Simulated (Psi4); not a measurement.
**C2H5I (iodoethane): PBE/def2-QZVPD (density fitting, core potential, sweep point 6)**

What is the vertical ionisation energy of C2H5I (iodoethane) at PBE/def2-QZVPD (density fitting, core potential, sweep point 6)? 

The results are computed with Psi4 1.11.

3 further runs of the same task are left out: 2 that didn't finish, 1 set aside as unsound or not needed.

## 1. Starting point

C2H5I has 8 atoms, charge 0, and is taken as a singlet. SMILES: `CCI`. The coordinates come from a PBE0-D4/def2-TZVP relaxation.

Bond lengths: C1–C2 1.507 Å, C2–I3 2.149 Å, C1–H4 1.095 Å, C1–H5 1.091 Å, C1–H6 1.091 Å, C2–H7 1.088 Å, C2–H8 1.088 Å. Some angles: C1–C2–I3 112.1°, C1–C2–H7 112.7°, C1–C2–H8 112.7°, I3–C2–H7 104.7°, I3–C2–H8 104.7°, C2–C1–H4 109.4°, C2–C1–H5 111.5°, C2–C1–H6 111.5°, H7–C2–H8 109.2°, H4–C1–H5 108.1°.

## 2. A single-point energy at PBE/def2-QZVPD (density fitting, core potential, sweep point 6)

Input file c2h5i.in:

```
memory 1600 mb

molecule m {
  0 1
  C     -0.500190     0.582180    -0.299820
  C      0.252650    -0.633920     0.174030
  I      2.115470    -0.115950     1.112190
  H     -1.438760     0.268350    -0.769010
  H      0.074520     1.146430    -1.035610
  H     -0.741840     1.250300     0.527990
  H      0.528870    -1.300840    -0.639770
  H     -0.290720    -1.196550     0.930020
  symmetry c1
}

set globals {
  basis                def2-QZVPD
  puream               true
  scf_type             df
  dft_radial_points    99
  dft_spherical_points 590
}

result, w = energy('pbe', return_wfn=True)
```

Launch:

```
psi4 -i c2h5i.in -o c2h5i.out -n 1
```

c2h5i.out:

```text
[...]
    !!!  WARNING: ECP capability is in beta. Please check occupations closely.  !!!
[...]
  Running in c1 symmetry.
[...]
  Nuclear repulsion =  121.359122213315416
[...]
  Multiplicity = 1
[...]
  Nalpha       = 21
  Nbeta        = 21
[...]
    Number of basis functions: 382
[...]
   @DF-RKS iter   1:  -375.85001928655328   -1.41762e+00   3.82457e-03 ADIIS/DIIS
[...]
   @DF-RKS iter  10:  -376.84158722054451   -1.47697e-07   2.78683e-07 DIIS
[...]
    Orbital Energies [Eh]
    ---------------------
    Doubly Occupied:
       1A     -9.935943     2A     -9.893659     3A     -6.597178
       4A     -4.665176     5A     -4.653757     6A     -4.653642
       7A     -1.802556     8A     -1.799293     9A     -1.799178
      10A     -1.789813    11A     -1.789811    12A     -0.724231
      13A     -0.628982    14A     -0.553530    15A     -0.425207
      16A     -0.396811    17A     -0.362884    18A     -0.330916
      19A     -0.299655    20A     -0.224808    21A     -0.223668
[...]
  @DF-RKS Final Energy:  -376.84158722054451
   => Energetics <=
    Nuclear Repulsion Energy =            121.3591222133154162
    One-Electron Energy =                -864.8300342751617791
    Two-Electron Energy =                 401.4334035345310099
    DFT Exchange-Correlation Energy =     -34.8040786932291724
    Empirical Dispersion Energy =           0.0000000000000000
    VV10 Nonlocal Energy =                  0.0000000000000000
    Total Energy =                       -376.8415872205445112
[...]
 Multipole Moments:
 ------------------------------------------------------------------------------------
     Multipole            Electronic (a.u.)      Nuclear  (a.u.)        Total (a.u.)
 ------------------------------------------------------------------------------------
 L = 1.  Multiply by 2.5417464519 to convert [e a0] to [Debye]
 Dipole X            :         39.8728613          -40.5608902           -0.6880289
 Dipole Y            :         -2.0830654            1.9714610           -0.1116044
 Dipole Z            :         20.9559301          -21.3077356           -0.3518055
 Magnitude           :                                                    0.7807729
[...]
```

It took 3.2 min on 1 thread of Intel Xeon at 2.70GHz, shared host; peak memory 1.4 GiB.

## 3. The doublet cation at the same level

Input file job.in:

```
memory 1.6 GB

molecule mol {
  1 2
  C     -0.500190     0.582180    -0.299820
  C      0.252650    -0.633920     0.174030
  I      2.115470    -0.115950     1.112190
  H     -1.438760     0.268350    -0.769010
  H      0.074520     1.146430    -1.035610
  H     -0.741840     1.250300     0.527990
  H      0.528870    -1.300840    -0.639770
  H     -0.290720    -1.196550     0.930020
  symmetry c1
}

set basis def2-QZVPD
set reference uks
set puream true
set scf_type df
set dft_radial_points 99
set dft_spherical_points 590
set maxiter 100

e, wfn = energy('pbe', return_wfn=True)
```

Launch:

```
psi4 -i job.in -o job.out -n 1
```

job.out:

```text
[...]
    !!!  WARNING: ECP capability is in beta. Please check occupations closely.  !!!
[...]
  Running in c1 symmetry.
[...]
  Nuclear repulsion =  121.359122213315416
[...]
  Multiplicity = 2
[...]
  Nalpha       = 21
  Nbeta        = 20
[...]
    Number of basis functions: 382
[...]
   @DF-UKS iter   1:  -375.57192982488152   -1.13953e+00   3.51116e-03 DIIS/ADIIS
[...]
   @DF-UKS iter  12:  -376.49621680736982   -1.20407e-07   5.03939e-07 DIIS
[...]
   @S^2 Observed:                7.530161230E-01
[...]
    Orbital Energies [Eh]
    ---------------------
    Alpha Occupied:
       1A    -10.158570     2A    -10.072908     3A     -6.895615
       4A     -4.964773     5A     -4.956958     6A     -4.945812
       7A     -2.103839     8A     -2.102857     9A     -2.093744
      10A     -2.087088    11A     -2.085526    12A     -0.955881
      13A     -0.875162    14A     -0.763543    15A     -0.635948
      16A     -0.602546    17A     -0.564515    18A     -0.529372
      19A     -0.515778    20A     -0.507989    21A     -0.481158
    Alpha Virtual:
      22A     -0.294720    23A     -0.180248    24A     -0.137584
      25A     -0.136718    26A     -0.130298    27A     -0.127583
[...]
  @DF-UKS Final Energy:  -376.49621680736982
   => Energetics <=
    Nuclear Repulsion Energy =            121.3591222133154162
    One-Electron Energy =                -854.2412094619577374
    Two-Electron Energy =                 390.9109555248468268
    DFT Exchange-Correlation Energy =     -34.5250850835743819
    Empirical Dispersion Energy =           0.0000000000000000
    VV10 Nonlocal Energy =                  0.0000000000000000
    Total Energy =                       -376.4962168073698194
[...]
 Multipole Moments:
 ------------------------------------------------------------------------------------
     Multipole            Electronic (a.u.)      Nuclear  (a.u.)        Total (a.u.)
 ------------------------------------------------------------------------------------
 L = 1.  Multiply by 2.5417464519 to convert [e a0] to [Debye]
 Dipole X            :         39.5536924          -40.5608902           -1.0071977
 Dipole Y            :         -2.1560540            1.9714610           -0.1845930
 Dipole Z            :         20.7938639          -21.3077356           -0.5138717
 Magnitude           :                                                    1.1456814
[...]
```

It took 5.7 min on 1 thread of Intel Xeon at 2.70GHz, shared host; peak memory 1.4 GiB.

## 4. Results

Level: PBE/def2-QZVPD (density fitting, core potential, sweep point 6).

```
                                          quantity          value
                       singlet C2H5I: total energy  -376.84159 Eh
                      singlet C2H5I: dipole moment         1.98 D
                        singlet C2H5I: HOMO energy       -6.09 eV
                        singlet C2H5I: LUMO energy       -1.72 eV
                      singlet C2H5I: HOMO–LUMO gap        4.37 eV
                      doublet cation: total energy  -376.49622 Eh
doublet cation: HOMO energy (highest over α and β)      -12.81 eV
 doublet cation: LUMO energy (lowest over α and β)      -12.67 eV
                              doublet cation: ⟨S²⟩          0.753
vertical ionisation energy (to the doublet cation)       9.398 eV
```

Removing an electron at fixed nuclei costs 9.40 eV (217 kcal/mol). −ε(HOMO) before ionisation, 6.09 eV, is 3.31 eV below this ionisation energy.
